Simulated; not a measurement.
# H8O3Si3: molecular dynamics, part 2 of 2

Aim: follow the molecule's vibrations and see whether its bonds hold. The start is relaxed first. Runs: 46 steps of 0.5 fs under a Nosé-Hoover thermostat at 1500 K; 50 steps of 0.5 fs under a Langevin thermostat, set from 300 K to 10 K by a schedule; 58 steps of 0.5 fs under a Langevin thermostat at 400 K. SMILES of the start: O[SiH2]O[SiH2][SiH2]O.

UKS r2SCANh-D4/STO-3G. The steps go on from the part before.

### 8 Positions and forces

Extended XYZ, with forces in eV/Å:

```xyz
14
time_fs=3.5 T=167 dE=0.2329
O    -0.368    1.723    0.960    0.426   -0.133    1.407
Si   -1.669    0.671    0.524   -0.258    0.792   -1.308
O    -1.238   -0.904    0.749    0.156   -0.805    0.022
Si   -0.143   -1.589   -0.378    0.784   -1.296   -0.005
Si    1.699   -0.271   -0.822   -1.524    1.205   -0.312
O     2.000    0.891    0.367   -0.353    0.496    0.687
H    -0.265    1.582    1.983   -0.246    0.282   -1.105
H    -2.768    0.918    1.412   -0.310    0.124    0.102
H    -1.936    1.038   -0.901    0.113   -0.185    1.057
H    -0.834   -1.904   -1.633   -0.051    0.091    0.388
H     0.240   -2.917    0.235   -0.414    1.292   -0.551
H     1.498    0.413   -2.141    0.172   -0.730    0.666
H     2.833   -1.099   -0.844    0.977   -0.624   -0.312
H     1.072    1.325    0.633    0.529   -0.508   -0.735
14
time_fs=7.0 T=168 dE=0.2505
O    -0.385    1.728    0.954    0.002   -0.017   -1.427
Si   -1.677    0.661    0.523   -0.445    1.189    0.281
O    -1.237   -0.899    0.746    0.321   -1.295    0.029
Si   -0.147   -1.586   -0.378    0.875    0.233   -0.492
Si    1.716   -0.266   -0.820   -0.147   -0.457    0.818
O     2.000    0.898    0.371    1.390   -0.348    0.273
H    -0.234    1.509    1.901    0.120   -0.083    1.786
H    -2.771    0.882    1.462    0.079    0.073   -0.363
H    -1.944    1.000   -0.852   -0.210    0.171   -0.126
H    -0.798   -1.911   -1.636   -0.282    0.066    0.137
H     0.232   -2.848    0.206   -0.007   -0.102    0.111
H     1.572    0.431   -2.083    0.046   -0.366   -0.379
H     2.897   -1.145   -0.772   -0.454    0.456   -0.414
H     1.112    1.302    0.620   -1.287    0.479   -0.234
14
time_fs=10.5 T=136 dE=0.3631
O    -0.402    1.730    0.943    0.745   -0.766    1.900
Si   -1.689    0.654    0.525   -0.457    0.755    1.175
O    -1.235   -0.901    0.741    0.274   -1.246    0.094
Si   -0.147   -1.581   -0.382    0.899    1.641   -0.872
Si    1.736   -0.263   -0.813    0.199   -1.223    1.196
O     2.003    0.903    0.378   -0.397    0.468    0.652
H    -0.209    1.425    1.932   -0.401    0.834   -1.423
H    -2.770    0.853    1.483    0.055    0.127   -0.394
H    -1.956    0.981   -0.813   -0.475    0.447   -1.134
H    -0.781   -1.911   -1.628   -0.487    0.007   -0.230
H     0.213   -2.793    0.188    0.438   -1.487    0.737
H     1.653    0.405   -2.070   -0.090   -0.058   -0.919
H     2.924   -1.155   -0.747   -0.718    0.597   -0.377
H     1.058    1.315    0.570    0.417   -0.097   -0.405
14
time_fs=14.5 T=170 dE=0.2710
O    -0.416    1.727    0.938   -0.029   -0.084   -1.287
Si   -1.706    0.649    0.531   -0.344    1.070   -1.544
O    -1.232   -0.912    0.737    0.069   -0.713    0.161
Si   -0.142   -1.570   -0.389    1.402   -0.966   -0.133
Si    1.761   -0.265   -0.800   -0.989    0.107   -0.579
O     2.005    0.911    0.386   -0.651    0.422    0.245
H    -0.220    1.424    1.857    0.405   -0.025    1.638
H    -2.774    0.845    1.466   -0.376    0.167    0.091
H    -2.015    1.015   -0.887    0.057   -0.200    1.100
H    -0.821   -1.921   -1.630   -0.138    0.136    0.147
H     0.246   -2.867    0.237   -0.261    0.905   -0.452
H     1.737    0.359   -2.147   -0.178   -0.485    0.518
H     2.893   -1.113   -0.746    0.681   -0.551   -0.114
H     1.044    1.318    0.469    0.352    0.216    0.208
14
time_fs=18.0 T=201 dE=0.1930
O    -0.428    1.720    0.930    0.469   -0.353    0.528
Si   -1.723    0.649    0.530   -0.438    0.538   -0.785
O    -1.227   -0.924    0.734   -0.207   -0.065    0.254
Si   -0.133   -1.565   -0.396    1.066   -0.753   -0.229
Si    1.779   -0.267   -0.791   -0.514   -0.475   -0.731
O     2.004    0.922    0.391    0.210   -0.011   -0.152
H    -0.218    1.455    1.900   -0.117    0.368   -0.529
H    -2.820    0.851    1.457    0.022    0.019   -0.131
H    -2.058    1.028   -0.866    0.126   -0.195    0.816
H    -0.874   -1.918   -1.607    0.138    0.158    0.135
H     0.256   -2.847    0.232   -0.168    0.627   -0.381
H     1.792    0.280   -2.164   -0.271   -0.167    0.512
H     2.922   -1.125   -0.748    0.303   -0.292    0.101
H     1.074    1.347    0.398   -0.619    0.600    0.590
14
time_fs=21.5 T=154 dE=0.2684
O    -0.436    1.710    0.925    0.460    0.059    0.277
Si   -1.741    0.652    0.526    0.220   -0.688    1.656
O    -1.221   -0.937    0.734   -0.472    0.638    0.340
Si   -0.121   -1.564   -0.402    0.465    1.316   -0.637
Si    1.793   -0.271   -0.783    0.302   -1.510    0.549
O     2.005    0.934    0.397   -0.955    0.678   -0.289
H    -0.224    1.528    1.909   -0.241    0.082   -0.492
H    -2.865    0.853    1.435    0.285   -0.042   -0.149
H    -2.089    1.026   -0.774   -0.273    0.366   -1.367
H    -0.912   -1.901   -1.560    0.064    0.017   -0.418
H     0.248   -2.772    0.188    0.441   -1.369    0.547
H     1.816    0.189   -2.131   -0.264    0.474   -0.698
H     2.974   -1.163   -0.742   -0.692    0.477    0.229
H     1.059    1.419    0.392    0.661   -0.499    0.453
14
time_fs=25.0 T=190 dE=0.1868
O    -0.441    1.700    0.924    0.072    0.327   -1.337
Si   -1.758    0.651    0.529    0.662   -0.547    0.164
O    -1.219   -0.945    0.737   -0.436    0.816    0.215
Si   -0.107   -1.558   -0.411    0.359    0.093    0.161
Si    1.807   -0.280   -0.773   -0.557   -0.257    0.077
O     2.002    0.950    0.401    0.261   -0.043   -0.410
H    -0.254    1.612    1.894   -0.084   -0.241    1.016
H    -2.882    0.857    1.397   -0.114   -0.013    0.333
H    -2.139    1.049   -0.806    0.174   -0.036   -0.169
H    -0.939   -1.873   -1.554    0.251    0.006   -0.383
H     0.276   -2.819    0.188    0.007   -0.094   -0.078
H     1.806    0.153   -2.160   -0.154    0.283    0.040
H     2.962   -1.148   -0.712   -0.019    0.034    0.266
H     1.095    1.448    0.436   -0.421   -0.329    0.105
```

Reading of run 2. Under a schedule from 300 to 10 K over 25 fs, the atoms average 170 K over the last tenth of the run. Such a rate, of order 10^16 K/s, is far beyond any furnace or quench, and the atoms lag the set-point. No bond forms or breaks.

### 9 Run 3

58 steps of 0.5 fs under a Langevin thermostat at 400 K, starting from the last frame of an earlier run, with new velocities.

input.yaml reads:

```yaml
crystal:
  periodic: [false, false, false]
  atoms:
    - { symbol: O, position_ang: [-0.440451, 1.699537, 0.923634] }
    - { symbol: Si, position_ang: [-1.757709, 0.65098, 0.528924] }
    - { symbol: O, position_ang: [-1.218721, -0.944486, 0.737426] }
    - { symbol: Si, position_ang: [-0.106818, -1.558466, -0.410622] }
    - { symbol: Si, position_ang: [1.806658, -0.279952, -0.77283] }
    - { symbol: O, position_ang: [2.001509, 0.949734, 0.400488] }
    - { symbol: H, position_ang: [-0.253483, 1.611998, 1.893748] }
    - { symbol: H, position_ang: [-2.882013, 0.856701, 1.397056] }
    - { symbol: H, position_ang: [-2.138596, 1.049413, -0.805941] }
    - { symbol: H, position_ang: [-0.938627, -1.87348, -1.553751] }
    - { symbol: H, position_ang: [0.2756, -2.818813, 0.187668] }
    - { symbol: H, position_ang: [1.806005, 0.153547, -2.159887] }
    - { symbol: H, position_ang: [2.96154, -1.147909, -0.711861] }
    - { symbol: H, position_ang: [1.095366, 1.447452, 0.435553] }
magnetization:
  spin_polarized: true
basis:
  gaussian: { orbitals: STO-3G }
hamiltonian:
  xc: r2scanh
  dispersion: d4
md:
  timestep: 0.5
  n_steps: 58
  ensemble: nvt_langevin
  temperature: 400.0
  initial_velocities: maxwell_boltzmann
  seed: 636857
  friction: 0.5
```

The run is started by

```
dft run input.yaml --threads 1 --pin off --max-ram 2048MiB --backend cpu --events-out ev --progress --plain --runs-dir out
```

The log of the run, shortened:

```text
Warning: RAYON_NUM_THREADS=1 ignored (pool sized by the plan → 1); use --threads N
[...]
Functional definition: r2SCANh
[...]
685 factors; integrals over basis functions are off by at most 9.7e-6 eV
[...]
mean field -29542.65713434 eV, -1085.6726249549 hartree, gradient 1.1e-5 eV, S^2 0.000000; 0 other end points of the search recorded, 0 dependent functions left out
[...]
reference -29542.65714222 eV, -1085.6726252442 hartree; 37, 37 occupied and 13, 13 virtual orbitals, 685 factors
md step     0: t =     0.00 fs  T =   371.4 K  F+E_penalty+E_count = -29542.76210399 eV  E_kin = 0.672152 eV  (26 SCF iters)
[...]
md step    14: t =     7.00 fs  T =   368.9 K  F+E_penalty+E_count = -29542.55503783 eV  E_kin = 0.667501 eV  (29 SCF iters)
[...]
md step    28: t =    14.00 fs  T =   346.6 K  F+E_penalty+E_count = -29542.37499126 eV  E_kin = 0.627276 eV  (30 SCF iters, 3 dispersion substeps)
[...]
Atom 4 at     1.785795    -0.272591    -0.772970 Å, force     1.824837    -0.945516     0.609800 eV/Å
Atom 5 at     2.019991     0.945507     0.421017 Å, force    -2.191100     0.389127    -1.208496 eV/Å
Atom 6 at    -0.371342     1.630485     1.950421 Å, force     0.277950     0.041650    -0.588078 eV/Å
Atom 7 at    -2.759294     0.720538     1.557929 Å, force    -0.411372     0.282643     0.099110 eV/Å
Atom 8 at    -2.159308     0.981385    -0.803575 Å, force     0.094481    -0.017936     0.446767 eV/Å
Atom 9 at    -0.750612    -1.592862    -1.736565 Å, force    -0.105140    -0.242782     0.380571 eV/Å
Atom 10 at     0.163796    -2.909939    -0.011736 Å, force     0.073567    -0.537175     0.188358 eV/Å
Atom 11 at     1.826259     0.255580    -2.113484 Å, force    -0.495997     0.220258    -0.308505 eV/Å
Atom 12 at     3.057967    -1.023683    -0.742664 Å, force    -0.823800    -0.026246     0.101969 eV/Å
Atom 13 at     1.029761     1.356313     0.293627 Å, force     1.470758     0.060864     1.542924 eV/Å
Dipole moment:    -0.612228     0.015234     0.089391 e Å
```

Run time: 13 min. Hardware: 1 thread of Arm Neoverse V1, shared host; peak memory 0.28 GiB.

### 10 Frames and traces

One step in 3; energies are changes from step 0:

| time (fs) | T (K) | potential energy change (meV/atom) |
| --- | --- | --- |
| 0.0 | 371 | 0.0 |
| 1.5 | 373 | 9.1 |
| 3.0 | 398 | 10.7 |
| 4.5 | 458 | 10.0 |
| 6.0 | 404 | 11.1 |
| 7.5 | 357 | 15.8 |
| 9.0 | 262 | 14.6 |
| 10.5 | 419 | 14.7 |
| 12.0 | 538 | 24.9 |
| 13.5 | 415 | 28.0 |
| 15.0 | 381 | 27.0 |
| 16.5 | 292 | 30.1 |
| 18.0 | 402 | 19.0 |
| 19.5 | 410 | 21.8 |
| 21.0 | 335 | 18.5 |
| 22.5 | 292 | 15.7 |
| 24.0 | 386 | 21.7 |
| 25.5 | 355 | 23.0 |
| 27.0 | 406 | 16.6 |
| 28.5 | 426 | 16.9 |
| 29.0 | 420 | 17.2 |

time (fs), T (K) and a bar:
```
      0.0        371 ###########
      1.5        373 ###########
      2.5        393 #############
      4.0        481 ######################
      5.0        450 ###################
      6.5        403 ##############
      7.5        357 ##########
      9.0        262 
     10.0        394 #############
     11.5        556 ##############################
     12.5        489 #######################
     14.0        347 #########
     15.0        381 ############
     16.5        292 ###
     17.5        443 ##################
     19.0        457 ####################
     20.0        432 #################
     21.5        388 #############
     22.5        292 ###
     24.0        386 #############
     25.0        401 ##############
     26.5        399 ##############
     27.5        437 ##################
     29.0        420 ################
```

### 11 Frames from the trajectory

Extended XYZ, with forces in eV/Å:

```xyz
14
time_fs=4.0 T=481 dE=0.1535
O    -0.458    1.693    0.920    0.894    0.753   -0.372
Si   -1.759    0.677    0.514    1.082   -1.969    1.352
O    -1.203   -0.930    0.738   -0.540    0.763    0.176
Si   -0.106   -1.580   -0.408   -0.834    1.496   -1.866
Si    1.803   -0.289   -0.781   -0.566    0.037   -0.319
O     2.011    0.951    0.381    0.223   -0.209   -0.347
H    -0.281    1.595    1.908   -0.235   -0.140   -0.003
H    -2.853    0.913    1.384   -0.533   -0.076    0.625
H    -2.162    1.003   -0.772   -0.196    0.485   -1.727
H    -0.944   -1.887   -1.633    0.954    0.417    0.883
H     0.260   -2.831    0.078    0.353   -1.427    0.776
H     1.738    0.235   -2.156   -0.041   -0.099    0.406
H     2.989   -1.113   -0.739   -0.035   -0.032    0.104
H     1.095    1.416    0.401   -0.527    0.001    0.311
14
time_fs=8.5 T=245 dE=0.2194
O    -0.466    1.702    0.911    1.420    0.748    1.659
Si   -1.747    0.661    0.498   -0.600   -0.068    1.439
O    -1.174   -0.891    0.729   -0.271   -0.551    0.048
Si   -0.107   -1.593   -0.412    0.457    0.230   -0.902
Si    1.799   -0.294   -0.802   -0.230    0.316    0.820
O     2.035    0.953    0.378   -0.227   -0.084   -0.398
H    -0.309    1.606    1.954   -0.559    0.005   -2.240
H    -2.852    0.985    1.403    0.332   -0.608   -0.011
H    -2.241    1.009   -0.780    0.204    0.175   -1.084
H    -0.854   -1.840   -1.680    0.417    0.122    0.775
H     0.302   -2.893    0.116   -0.357    0.317    0.009
H     1.739    0.281   -2.114   -0.296    0.172   -0.513
H     3.025   -1.077   -0.850   -0.296   -0.004    0.312
H     1.140    1.492    0.403    0.006   -0.769    0.087
14
time_fs=12.5 T=489 dE=0.3782
O    -0.486    1.702    0.936    0.651    0.870   -1.417
Si   -1.751    0.662    0.512   -0.428    0.267   -2.103
O    -1.171   -0.882    0.732   -0.237   -0.844   -0.018
Si   -0.114   -1.580   -0.420    1.109    1.543   -0.655
Si    1.801   -0.273   -0.803    0.373   -0.098    0.026
O     2.027    0.953    0.397   -0.555    0.550   -0.312
H    -0.472    1.584    1.915    0.476    0.079    1.436
H    -2.820    0.941    1.374   -0.890   -0.243    1.077
H    -2.279    1.060   -0.830    0.862   -0.463    0.727
H    -0.792   -1.748   -1.699   -0.137   -0.233    0.236
H     0.346   -2.834    0.087   -0.324   -0.507    0.230
H     1.786    0.307   -2.161   -0.253   -0.195    0.448
H     3.051   -1.111   -0.814   -1.178    0.699    0.290
H     1.158    1.560    0.405    0.533   -1.426    0.037
14
time_fs=16.5 T=292 dE=0.4220
O    -0.488    1.699    0.944    0.441    0.889   -2.508
Si   -1.740    0.649    0.527   -0.954    0.112   -1.706
O    -1.179   -0.884    0.726    0.057   -1.305    0.151
Si   -0.116   -1.565   -0.410    1.870    0.409   -0.311
Si    1.809   -0.264   -0.796   -0.230    0.922   -0.896
O     2.022    0.951    0.417    0.117    0.052   -0.415
H    -0.555    1.565    1.895    0.735    0.207    3.115
H    -2.826    0.821    1.425   -0.485    0.013    0.602
H    -2.217    0.985   -0.814    0.382   -0.084    0.211
H    -0.766   -1.792   -1.674   -0.390   -0.101   -0.155
H     0.371   -2.855    0.074   -0.552    0.282    0.102
H     1.832    0.313   -2.223   -0.331   -0.574    1.615
H     3.053   -1.035   -0.764   -0.510    0.044    0.236
H     1.167    1.536    0.454   -0.150   -0.866   -0.040
14
time_fs=20.5 T=349 dE=0.2918
O    -0.459    1.689    0.930    0.180    0.679    1.040
Si   -1.738    0.645    0.524   -1.404    0.476   -1.322
O    -1.179   -0.883    0.718    0.271   -1.470    0.027
Si   -0.115   -1.569   -0.412    0.990   -0.503   -1.285
Si    1.796   -0.264   -0.792    0.357    0.374    0.395
O     2.010    0.948    0.416    1.181   -0.965   -0.790
H    -0.488    1.665    1.965    0.374    0.132   -1.188
H    -2.806    0.742    1.489   -0.131    0.222    0.055
H    -2.248    0.966   -0.864    0.716   -0.160    1.258
H    -0.816   -1.768   -1.730    0.375    0.072    1.102
H     0.305   -2.909    0.092   -0.558    0.954   -0.235
H     1.868    0.280   -2.167   -0.391   -0.186    0.512
H     3.053   -0.963   -0.643   -0.216   -0.482   -0.124
H     1.132    1.414    0.423   -1.746    0.857    0.554
14
time_fs=25.0 T=401 dE=0.3459
O    -0.444    1.676    0.937    0.154    0.656    0.408
Si   -1.734    0.636    0.541   -1.693    0.318    0.791
O    -1.164   -0.904    0.726   -0.297   -0.712    0.362
Si   -0.121   -1.569   -0.413    1.486    0.410   -0.408
Si    1.791   -0.266   -0.775    1.579   -0.628   -0.332
O     2.003    0.938    0.422    1.370   -0.998   -0.658
H    -0.431    1.688    1.962    0.200   -0.053   -0.833
H    -2.815    0.751    1.590    0.880    0.022   -1.098
H    -2.213    0.989   -0.812    0.361   -0.124    0.611
H    -0.790   -1.671   -1.662   -0.559   -0.112   -0.737
H     0.168   -2.928   -0.006    0.010    0.111    0.181
H     1.897    0.323   -2.167   -0.435   -0.583    1.116
H     3.045   -1.044   -0.590   -0.949    0.155   -0.363
H     1.113    1.357    0.346   -2.107    1.540    0.960
14
time_fs=29.0 T=420 dE=0.2415
O    -0.434    1.678    0.932   -0.110    0.475    0.237
Si   -1.738    0.632    0.557    0.104   -0.279   -0.462
O    -1.165   -0.920    0.737   -0.026   -0.664   -0.051
Si   -0.098   -1.572   -0.423    0.318    1.244   -0.988
Si    1.786   -0.273   -0.773    1.825   -0.946    0.610
O     2.020    0.946    0.421   -2.191    0.389   -1.208
H    -0.371    1.631    1.950    0.278    0.042   -0.588
H    -2.759    0.721    1.558   -0.411    0.283    0.099
H    -2.159    0.981   -0.804    0.095   -0.018    0.447
H    -0.751   -1.593   -1.737   -0.105   -0.243    0.381
H     0.164   -2.910   -0.012    0.074   -0.537    0.188
H     1.826    0.256   -2.114   -0.496    0.220   -0.308
H     3.058   -1.024   -0.743   -0.824   -0.026    0.102
H     1.030    1.356    0.294    1.471    0.061    1.543
```

Reading of run 3. Against a set 400 K the second half averages 380 K with a spread of 52 K. A friction of 0.5 per fs wipes out velocities within 2 fs: the temperature is held, but the motion is overdamped and says nothing of rates. No bond forms or breaks.

### 12 Outcome

The summary covers parts 1 to 2.

| quantity | value |
| --- | --- |
| relaxation of the start | 10 moves, 0.782 eV lower |
| run 1: length | 46 steps of 0.5 fs |
| run 1: temperature, first and last step | 1500 and 591 K |
| run 1: temperature, second half | mean 763 K, from 582 to 948 K |
| run 1: potential energy, second half | +83 meV/atom from this run's first step |
| run 1: largest change of the conserved energy | 0.61 meV/atom |
| run 1: bonds formed or broken | 0 |
| run 2: length | 50 steps of 0.5 fs |
| run 2: temperature, first and last step | 279 and 190 K |
| run 2: temperature, second half | mean 179 K, from 142 to 217 K |
| run 2: potential energy, second half | +17 meV/atom from this run's first step |
| run 2: bonds formed or broken | 0 |
| run 3: length | 58 steps of 0.5 fs |
| run 3: temperature, first and last step | 371 and 420 K |
| run 3: temperature, second half | mean 380 K, from 292 to 495 K |
| run 3: potential energy, second half | +21 meV/atom from this run's first step |
| run 3: bonds formed or broken | 0 |

**Reading.** Mean temperatures of the second halves: 763 K, 179 K, 380 K. No bond formed or broke in any run. Averages from a run of 29 fs with 14 atoms are rough. The nuclei move classically, without zero-point motion, which matters most for hydrogen. The basis is very small, so the numbers are rough.
